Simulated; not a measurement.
# BrHSi with the probe Na+: a probe moved round a molecule

A grid of calculations on BrHSi (SMILES [SiH]Br) with the probe Na+, to see where the energy is lowest and how it rises around there.

Method: RKS PBE0-D4/def2-TZVP; program: unnamed code.

## 1. Where the work starts

SMILES `[SiH]Br`, 3 atoms, charge 0, spin multiplicity 1.

Atoms are counted from 1 here; the program's logs count them from 0.

Bond lengths: Si1–Br2 2.272 Å, Si1–H3 1.551 Å. Angles: Br2–Si1–H3 94.3°.

Coordinates:

```
atom     x (Å)     y (Å)     z (Å)
 Si1  -0.62980   0.52923  -0.29819
 Br2   1.35938   0.40986   0.79243
  H3  -0.74048  -1.00399  -0.50755
```

## 2. The minimum at this level

File input.yaml:

```yaml
crystal:
  periodic: [false, false, false]
  atoms:
    - { symbol: Si, position_ang: [-0.6298, 0.52923, -0.298187] }
    - { symbol: Br, position_ang: [1.359383, 0.409856, 0.792433] }
    - { symbol: H, position_ang: [-0.740483, -1.003986, -0.507546] }
basis:
  gaussian: { orbitals: def2-TZVP }
hamiltonian:
  xc: pbe0
  dispersion: d4
output:
  forces: true
relax:
  f_tol: 0.003
  max_steps: 120
```

Started as:

```bash
$ dft run input.yaml --threads 1 --pin off --max-ram 2560MiB --backend cpu --events-out ev --progress --plain --runs-dir out
```

Output:

```text
Warning: RAYON_NUM_THREADS=1 ignored (pool sized by the plan → 1); use --threads N
The last accepted step is kept in <dir> (removed where the run ends without a failure and the disk answers)
Engine: dft, x86_64-unknown-linux-gnu
Functional definition: PBE0
  parameter a = 0.25
  parameter kappa = 0.804
  parameter beta = 0.06672455060314922
  exchange = (1 - a)*pbe_x(kappa = kappa, mu = beta*pi^2/3) + a*exact_x
  correlation = pbe_c(beta = beta)
725 factors; their error is unknown
mean field evaluation 1: about -77927.7650 eV, gradient 9.6e0 eV
mean field evaluation 2: about -77927.9311 eV, gradient 6.5e0 eV
mean field evaluation 4: about -77928.0750 eV, gradient 4.0e-1 eV
mean field evaluation 8: about -77928.5446 eV, gradient 3.9e-1 eV
mean field evaluation 16: about -77928.5447 eV, gradient 3.9e-5 eV
mean field -77928.54474894 eV, -2863.8211976588 hartree, gradient 3.9e-5 eV, S^2 0.000000; 0 other end points of the search recorded, 0 dependent functions left out
the calculation of the forces begins
reference -77928.54477090 eV, -2863.8211984657 hartree; 25, 25 occupied and 66, 66 virtual orbitals, 725 factors
relax step   1: F+E_penalty+E_count = -77928.59289468 eV  Δ(F+E_penalty+E_count) = +0.000e0 eV  max|allowed force component| = 3.325e-1 eV/Å  Δτ_max = 0.0000 Å  (27 SCF iters, accepted)
these checks for a lower state are left out or cut short: starts, cluster_reference, orbital_swaps, neighbouring_geometries, increment
725 factors; their error is unknown
mean field -77928.55290826 eV, -2863.8214975082 hartree, gradient 1.2e-5 eV, S^2 0.000000; 0 other end points of the search recorded, 0 dependent functions left out
the calculation of the forces begins
reference -77928.55293014 eV, -2863.8214983124 hartree; 25, 25 occupied and 66, 66 virtual orbitals, 725 factors
relax step   2: F+E_penalty+E_count = -77928.60113863 eV  Δ(F+E_penalty+E_count) = -8.244e-3 eV  max|allowed force component| = 1.311e-1 eV/Å  Δτ_max = 0.0287 Å  (30 SCF iters, accepted)
these checks for a lower state are left out or cut short: starts, cluster_reference, orbital_swaps, neighbouring_geometries, increment
725 factors; their error is unknown
mean field evaluation 32: about -77928.5537 eV, gradient 1.2e-5 eV
mean field -77928.55374476 eV, -2863.8215282490 hartree, gradient 1.2e-5 eV, S^2 0.000000; 0 other end points of the search recorded, 0 dependent functions left out
the calculation of the forces begins
reference -77928.55376664 eV, -2863.8215290530 hartree; 25, 25 occupied and 66, 66 virtual orbitals, 725 factors
relax step   3: F+E_penalty+E_count = -77928.60195942 eV  Δ(F+E_penalty+E_count) = -8.208e-4 eV  max|allowed force component| = 2.697e-2 eV/Å  Δτ_max = 0.0108 Å  (32 SCF iters, accepted)
these checks for a lower state are left out or cut short: starts, cluster_reference, orbital_swaps, neighbouring_geometries, increment
725 factors; their error is unknown
mean field -77928.55378738 eV, -2863.8215298154 hartree, gradient 1.2e-5 eV, S^2 0.000000; 0 other end points of the search recorded, 0 dependent functions left out
the calculation of the forces begins
reference -77928.55380926 eV, -2863.8215306194 hartree; 25, 25 occupied and 66, 66 virtual orbitals, 725 factors
relax step   4: F+E_penalty+E_count = -77928.60200551 eV  Δ(F+E_penalty+E_count) = -4.609e-5 eV  max|allowed force component| = 3.900e-4 eV/Å  Δτ_max = 0.0022 Å  (33 SCF iters, accepted)
725 factors; their error is unknown
mean field evaluation 64: about -77928.5538 eV, gradient 1.2e-5 eV
mean field -77928.55378738 eV, -2863.8215298154 hartree, gradient 1.2e-5 eV, S^2 0.000000; 1 other end points of the search recorded, 0 dependent functions left out
the calculation of the forces begins
reference -77928.55380926 eV, -2863.8215306194 hartree; 25, 25 occupied and 66, 66 virtual orbitals, 725 factors
Total energy: -77928.60202739 eV, -2863.8233026029 hartree
Atom 0 at    -0.624745     0.521948    -0.296089 Å, force    -0.000295    -0.000271    -0.000190 eV/Å
Atom 1 at     1.340911     0.401453     0.781387 Å, force     0.000124    -0.000119     0.000057 eV/Å
Atom 2 at    -0.727066    -0.988301    -0.498598 Å, force     0.000172     0.000390     0.000133 eV/Å
Dipole moment:    -0.180226    -0.042693    -0.103980 e Å
```

Run time: 12 s. Hardware: 1 thread of Intel Xeon Platinum 8259CL at 2.50GHz (Skylake/Cascade Lake), shared host; peak memory 0.17 GiB.

Relaxation path:

```
step  energy from step 1 (eV)  largest force component (eV/Å)
   1                   0.0000                          0.3325
   2                  -0.0082                          0.1311
   3                  -0.0091                          0.0270
   4                  -0.0091                          0.0004
```

Bonds that changed most:

```
   bond  before (Å)  after (Å)  change (Å)
Si1–Br2       2.272      2.245      -0.027
 Si1–H3       1.551      1.527      -0.024
```

## 3. Plan of the scan

The probe is moved over the plane through the molecule's long axis and the normal of its main plane (x and y are the axes of that plane, centred on the molecule).

- x of the probe's Na atom: 13 values from −4.92 to 4.92 Å
- z of the probe's Na atom: 9 values from −3.28 to 3.28 Å

Nothing else is relaxed (molecule and probe rigid). Energies count from molecule and probe far apart, each relaxed in its own basis (no counterpoise correction). Points are written as (first, second).

The probe Na+ moves over a plane: the plane through the molecule's long axis and the normal of its main plane. The molecule is turned into the frame of its main axes, as the inputs below show.

Below, 1 of the grid's runs; all are launched alike.

## 4. The run at (−4.10 Å, −1.64 Å)

File input.yaml:

```yaml
crystal:
  periodic: [false, false, false]
  atoms:
    - { symbol: Si, position_ang: [0.420965, -0.767536, 0.0] }
    - { symbol: Br, position_ang: [-1.600147, 0.209388, 0.0] }
    - { symbol: H, position_ang: [1.179182, 0.558148, 0.0] }
    - { symbol: Na, position_ang: [-4.1, 0.0, -1.64] }
total_charge: 1
basis:
  gaussian: { orbitals: def2-TZVP }
hamiltonian:
  xc: pbe0
  dispersion: d4
output:
  forces: true
```

Started as:

```bash
$ dft run input.yaml --threads 1 --pin off --max-ram 2560MiB --backend cpu --events-out ev --progress --plain --runs-dir out
```

Output:

```text
Warning: RAYON_NUM_THREADS=1 ignored (pool sized by the plan → 1); use --threads N
[... 7 set-up lines as earlier in the session ...]
1011 factors; their error is unknown
mean field evaluation 1: about -82333.8477 eV, gradient 2.8e1 eV
mean field evaluation 2: about -82334.0120 eV, gradient 3.4e1 eV
mean field evaluation 4: about -82336.3216 eV, gradient 1.4e0 eV
mean field evaluation 8: about -82336.8208 eV, gradient 7.2e-2 eV
mean field -82336.82079333 eV, -3025.8223542531 hartree, gradient 3.1e-5 eV, S^2 0.000000; 0 other end points of the search recorded, 0 dependent functions left out
the calculation of the forces begins
reference -82336.82083124 eV, -3025.8223556463 hartree; 30, 30 occupied and 93, 93 virtual orbitals, 1011 factors
Total energy: -82336.89319659 eV, -3025.8250150238 hartree
Atom 0 at     0.420965    -0.767536     0.000000 Å, force     0.962284    -0.517490    -0.049676 eV/Å
Atom 1 at    -1.600147     0.209388     0.000000 Å, force    -0.933657     0.561008    -0.099698 eV/Å
Atom 2 at     1.179182     0.558148     0.000000 Å, force    -0.199024    -0.020468     0.036817 eV/Å
Atom 3 at    -4.100000     0.000000    -1.640000 Å, force     0.170397    -0.023050     0.112557 eV/Å
Dipole moment:    -1.717754    -0.079486    -1.127362 e Å
```

It took 4.7 s on 1 thread of Intel Xeon Platinum 8259CL at 2.50GHz (Skylake/Cascade Lake), shared host; peak memory 0.27 GiB.

That is −0.554 eV from the zero.

## 5. All points together

44 points were computed, 39 more follow by symmetry, and 34 have no value (skipped by design, atoms too close, or no result). Energies in eV, from molecule and probe far apart, each relaxed in its own basis (no counterpoise correction):

```tsv
z of the probe's Na atom (Å) ↓, x of the probe's Na atom (Å) →	−4.92	−4.10	−3.28	−2.46	−1.64	−0.82	0.00	0.82	1.64	2.46	3.28	4.10	4.92
3.28	−0.188	−0.273	−0.372	−0.425	−0.385	−0.272	−0.149	−0.082	−0.058	−0.039	−0.014	0.008	0.022
2.46	−0.280	−0.436	−0.544	−0.477	−0.210	−0.055	0.113	0.163	0.015	−0.104	−0.089	−0.033	0.004
1.64	−0.384	−0.554	−0.243	–	–	–	–	–	–	−0.033	−0.194	−0.096	−0.022
0.82	−0.459	−0.551	–	–	–	–	–	–	–	0.932	−0.222	−0.161	−0.048
0.00	−0.479	−0.470	–	–	–	–	–	–	–	–	−0.225	−0.189	−0.059
−0.82	−0.459	−0.551	–	–	–	–	–	–	–	0.932	−0.222	−0.161	−0.048
−1.64	−0.384	−0.554	−0.243	–	–	–	–	–	–	−0.033	−0.194	−0.096	−0.022
−2.46	−0.280	−0.436	−0.544	−0.477	−0.210	−0.055	0.113	0.163	0.015	−0.104	−0.089	−0.033	0.004
−3.28	−0.188	−0.273	−0.372	−0.425	−0.385	−0.272	−0.149	−0.082	−0.058	−0.039	−0.014	0.008	0.022
```

On the same grid, largest force on an atom (eV/Å):

```
z of the probe's Na atom (Å) ↓, x of the probe's Na atom (Å) →  −4.92  −4.10  −3.28  −2.46  −1.64  −0.82  0.00  0.82  1.64  2.46  3.28  4.10  4.92
                                                          3.28   0.52   0.67   0.80   0.80   0.75   0.57  0.34  0.34  0.48  0.52  0.49  0.43  0.37
                                                          2.46   0.71   0.92   1.08   1.23   1.44   1.22  1.16  1.24  1.07  1.02  0.70  0.55  0.45
                                                          1.64   0.89   1.09   2.04      –      –      –     –     –     –  1.68  1.09  0.70  0.52
                                                          0.82   0.95   1.25      –      –      –      –     –     –     –  4.72  1.32  0.83  0.59
                                                          0.00   0.96   1.30      –      –      –      –     –     –     –     –  1.47  0.88  0.61
                                                         −0.82   0.95   1.25      –      –      –      –     –     –     –  4.72  1.32  0.83  0.59
                                                         −1.64   0.89   1.09   2.04      –      –      –     –     –     –  1.68  1.09  0.70  0.52
                                                         −2.46   0.71   0.92   1.08   1.23   1.44   1.22  1.16  1.24  1.07  1.02  0.70  0.55  0.45
                                                         −3.28   0.52   0.67   0.80   0.80   0.75   0.57  0.34  0.34  0.48  0.52  0.49  0.43  0.37
```

## 6. Summary of results

```
                                            quantity                                                                             value
                                        lowest point                            (−4.10 Å, −1.64 Å) [nearest 1 Br at 3.00 Å], −0.554 eV
highest computed point (blank points may lie higher)                                      (2.46 Å, −0.82 Å), 1.486 eV above the lowest
                     largest force on an atom (eV/Å)  0.34 at (0.00 Å, −3.28 Å) to 4.72 at (2.46 Å, −0.82 Å); 1.09 at the lowest point
                             time for the whole task                                                  3.7 min on 1 thread, shared host
```

The lowest computed point is at (−4.10 Å, −1.64 Å) [nearest 1 Br at 3.00 Å], −0.554 eV from molecule and probe far apart, each relaxed in its own basis (no counterpoise correction). The grid is coarse, so the true minimum lies between grid points and may sit elsewhere than the lowest one. The highest computed point, (2.46 Å, −0.82 Å) [nearest 1 H at 1.62 Å], lies 1.486 eV above the lowest. Between some neighbouring points the energy changes steeply; a change of electronic state there was not ruled out. Without a counterpoise correction the wells come out somewhat too deep.
